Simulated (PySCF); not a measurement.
# C₆H₉NO₂: a tour of settings, part 2 of 2

PySCF 2.14.0. Atoms count from 0. The steps go on from the part before.

**5. Excited states and response: PBE0/def2-SVPD**

The job: settings as JSON, then the geometry in Å.

```
{"job": {"kind": "uv", "xc": "PBE0", "basis": "def2-SVPD", "nstates": 12, "ntriplets": 5, "tda": true, "scf": {"guess": "huckel"}}, "charge": 0, "multiplicity": 1}
C      2.635307     0.208363     0.912789
O      1.277476    -0.019017     0.563140
C      0.978709     0.058838    -0.736935
O      1.781867     0.307846    -1.596871
C     -0.502190    -0.140335    -0.987043
C     -1.193392     1.175730    -0.670964
N     -1.976865     1.164093     0.306859
C     -2.028269    -0.145666     0.901088
C     -1.210119    -1.092099    -0.012376
H      3.019944     1.083012     0.385130
H      2.652032     0.367001     1.988150
H      3.243286    -0.658744     0.646299
H     -0.627245    -0.403053    -2.039457
H     -1.006841     2.070451    -1.241052
H     -1.604533    -0.072059     1.905901
H     -3.072606    -0.447296     0.999812
H     -0.504491    -1.685807     0.563001
H     -1.870828    -1.764939    -0.557476
```

With the program's defaults for keys left out, this is: TDA PBE0/def2-SVPD, vertical, gas phase, core orbitals frozen in the response.

Standard output:

```text
final grid: 149008 points
cycle   1  E = -428.0865628605  dE =  5.663e+00  |g| = 6.816e+00  |ddm| = 2.481e+01
cycle   2  E = -401.4063391200  dE =  2.668e+01  |g| = 8.566e+00  |ddm| = 3.051e+02
cycle   3  E = -426.6593141963  dE = -2.525e+01  |g| = 5.599e+00  |ddm| = 3.065e+02
cycle   4  E = -437.7099512283  dE = -1.105e+01  |g| = 1.685e+00  |ddm| = 2.759e+01
cycle   5  E = -438.1603840986  dE = -4.504e-01  |g| = 1.158e+00  |ddm| = 5.108e+00
cycle   6  E = -438.3702308138  dE = -2.098e-01  |g| = 6.327e-01  |ddm| = 1.938e+00
cycle   7  E = -438.4429589031  dE = -7.273e-02  |g| = 2.024e-01  |ddm| = 8.903e-01
cycle   8  E = -438.4496070365  dE = -6.648e-03  |g| = 1.242e-01  |ddm| = 4.597e-01
cycle   9  E = -438.4526890099  dE = -3.082e-03  |g| = 3.633e-02  |ddm| = 2.454e-01
cycle  10  E = -438.4529218086  dE = -2.328e-04  |g| = 1.447e-02  |ddm| = 8.766e-02
cycle  11  E = -438.4529704984  dE = -4.869e-05  |g| = 1.729e-03  |ddm| = 3.129e-02
cycle  12  E = -438.4529711642  dE = -6.658e-07  |g| = 6.326e-04  |ddm| = 5.307e-03
cycle  13  E = -438.4529712473  dE = -8.311e-08  |g| = 2.718e-04  |ddm| = 1.508e-03
cycle  14  E = -438.4529712626  dE = -1.525e-08  |g| = 9.101e-05  |ddm| = 5.109e-04
cycle  15  E = -438.4529712642  dE = -1.607e-09  |g| = 1.910e-05  |ddm| = 1.790e-04
cycle  16  E = -438.4529712643  dE = -7.071e-11  |g| = 9.378e-06  |ddm| = 5.168e-05
converged SCF energy = -438.4529712643

Static polarisability (au): isotropic 80.669, principal 69.334 78.632 94.043

Singlet excitations
state   eV       nm        f      main configurations
  1   5.2638    235.5   0.00577   H->L 0.90
  2   5.6792    218.3   0.00892   H-1->L 0.68, H-2->L 0.10
  3   6.7570    183.5   0.01675   H->L+1 0.53, H->L+2 0.18, H-1->L 0.17
  4   7.1080    174.4   0.02903   H-2->L 0.32, H->L+2 0.30, H->L+1 0.18
  5   7.1342    173.8   0.01000   H->L+2 0.43, H-2->L 0.37
  6   7.2476    171.1   0.13053   H-1->L+1 0.47, H->L+1 0.11, H-1->L 0.09
  7   7.5203    164.9   0.01986   H-1->L+2 0.54, H-3->L 0.22
  8   7.6039    163.1   0.04440   H-3->L 0.66, H-1->L+2 0.16, H-1->L+1 0.10
  9   7.6892    161.2   0.00321   H->L+3 0.77
 10   7.9759    155.4   0.01277   H-1->L+3 0.42, H-4->L 0.19, H-2->L+2 0.12
 11   8.0041    154.9   0.03333   H-2->L+1 0.34, H-1->L+3 0.30, H-4->L 0.15
 12   8.0775    153.5   0.00222   H->L+4 0.81

Triplet excitations (Tamm-Dancoff, eV): 4.3776 4.7450 5.2557 5.9899 6.6358
```

Wall time 52 s (1 thread of Arm Neoverse V2, shared host); peak memory 1 GiB.

This run: HOMO -7.60 eV, LUMO -0.63 eV; lowest singlet 5.26 eV.

**6. TDDFT and polarisability: HF/def2-SVPD**

Same as in step 5 but for these lines:

```diff
@@ -1,2 +1,2 @@
-{"job": {"kind": "uv", "xc": "PBE0", "basis": "def2-SVPD", "nstates": 12, "ntriplets": 5, "tda": true, "scf": {"guess": "huckel"}}, "charge": 0, "multiplicity": 1}
+{"job": {"kind": "uv", "xc": "HF", "basis": "def2-SVPD", "nstates": 12, "ntriplets": 5, "tda": true}, "charge": 0, "multiplicity": 1}
 C      2.635307     0.208363     0.912789
```

Method: TDA HF/def2-SVPD, vertical, gas phase, core orbitals frozen in the response.

Standard output:

```text
final grid: 149008 points
cycle   1  E = -436.0854449233  dE =  2.356e+00  |g| = 9.315e-01  |ddm| = 6.245e+00
cycle   2  E = -436.2258634024  dE = -1.404e-01  |g| = 6.511e-01  |ddm| = 2.304e+00
cycle   3  E = -436.3052182104  dE = -7.935e-02  |g| = 1.083e-01  |ddm| = 1.258e+00
cycle   4  E = -436.3090992046  dE = -3.881e-03  |g| = 4.321e-02  |ddm| = 3.165e-01
cycle   5  E = -436.3096361671  dE = -5.370e-04  |g| = 1.167e-02  |ddm| = 1.136e-01
cycle   6  E = -436.3097138427  dE = -7.768e-05  |g| = 5.957e-03  |ddm| = 4.616e-02
cycle   7  E = -436.3097368909  dE = -2.305e-05  |g| = 2.073e-03  |ddm| = 2.933e-02
cycle   8  E = -436.3097397085  dE = -2.818e-06  |g| = 6.665e-04  |ddm| = 1.032e-02
cycle   9  E = -436.3097399500  dE = -2.414e-07  |g| = 2.619e-04  |ddm| = 2.250e-03
cycle  10  E = -436.3097399824  dE = -3.237e-08  |g| = 6.519e-05  |ddm| = 1.156e-03
cycle  11  E = -436.3097399848  dE = -2.402e-09  |g| = 2.134e-05  |ddm| = 3.338e-04
cycle  12  E = -436.3097399850  dE = -2.885e-10  |g| = 7.082e-06  |ddm| = 1.144e-04
converged SCF energy = -436.3097399850

Static polarisability (au): isotropic 74.956, principal 64.892 72.414 87.562

Singlet excitations
state   eV       nm        f      main configurations
  1   6.1067    203.0   0.00224   H-1->L+4 0.55
  2   6.7953    182.5   0.00823   H-2->L+4 0.19, H-2->L+5 0.09, H-2->L+10 0.09
  3   8.3548    148.4   0.34513   H->L+4 0.48
  4   9.1043    136.2   0.00085   H->L 0.41, H->L+1 0.32, H->L+3 0.11
  5   9.3746    132.3   0.01113   H-1->L+1 0.34, H-1->L 0.33, H-1->L+3 0.14
  6   9.6892    128.0   0.18662   H-3->L+4 0.27, H-3->L+5 0.12, H-3->L+10 0.09
  7   9.8896    125.4   0.03688   H-2->L 0.22, H->L+5 0.13, H->L 0.12
  8   9.9793    124.2   0.01852   H->L+2 0.54
  9  10.0677    123.2   0.00281   H-4->L+4 0.21, H->L+2 0.11
 10  10.1174    122.5   0.00278   H->L+3 0.35, H->L+1 0.17, H->L+5 0.11
 11  10.2211    121.3   0.05423   H-3->L 0.60
 12  10.2839    120.6   0.02684   H-1->L+2 0.14

Triplet excitations (Tamm-Dancoff, eV): 4.2366 4.9733 6.1570 6.3397 8.7871
```

It took 20 s on 1 thread of Arm Neoverse V2, shared host; peak memory 0.99 GiB.

This run: HOMO -11.15 eV, LUMO 2.40 eV; lowest singlet 6.11 eV.

**7. Results**

What follows sums up all 2 parts.

```
                                                              quantity                                         value
                                13C shifts against TMS (PBE0/pcSseg-1)      177.1, 165.6, 67.0, 62.0, 53.7, 28.8 ppm
1H shifts against TMS (PBE0/pcSseg-1, means over atoms taken as alike)  7.21, 4.42, 4.35, 3.83, 3.72, 2.24, 1.93 ppm
                                17O shifts against H2O (PBE0/pcSseg-1)                              447.7, 183.2 ppm
                                15N shifts against NH3 (PBE0/pcSseg-1)                                     392.9 ppm
                                       lowest singlet (PBE0/def2-SVPD)                   5.21 eV (238 nm), f = 0.005
                              brightest single state of those computed                   state 6, 7.20 eV, f = 0.085
                                                        lowest triplet                                       4.38 eV
                        largest coupling of the table (X3LYP/pcSseg-0)                      1J(C,H) C5–H13, 210.4 Hz
```

**Reading.** Single values in the summary come from the first run of each kind that ended normally (PBE0/pcSseg-1; PBE0/def2-SVPD; X3LYP/pcSseg-0), which need not be the best level. C2 (ester carbonyl carbon) lies farthest downfield among carbon, at 177.1 ppm; it is a carbonyl in resonance with an O or N lone pair, the region of acids, esters and amides. The first singlet state (HOMO→LUMO 0.90) lies at 5.21 eV and is weak; of the 6 states computed, the strongest absorption comes from state 6 at 7.20 eV (the last computed, so partners may be missing). The lowest triplet lies 0.83 eV below the lowest singlet (triplets in Tamm-Dancoff, singlets in full TDDFT). In the run at X3LYP/pcSseg-0, the largest coupling of the table is C5–H13, 210.4 Hz, of which the Fermi-contact term gives 209.2 Hz. Couplings across rotatable bonds belong to this one conformer; where others are populated, the observed values are averages. Couplings from bases without tight functions are rough.
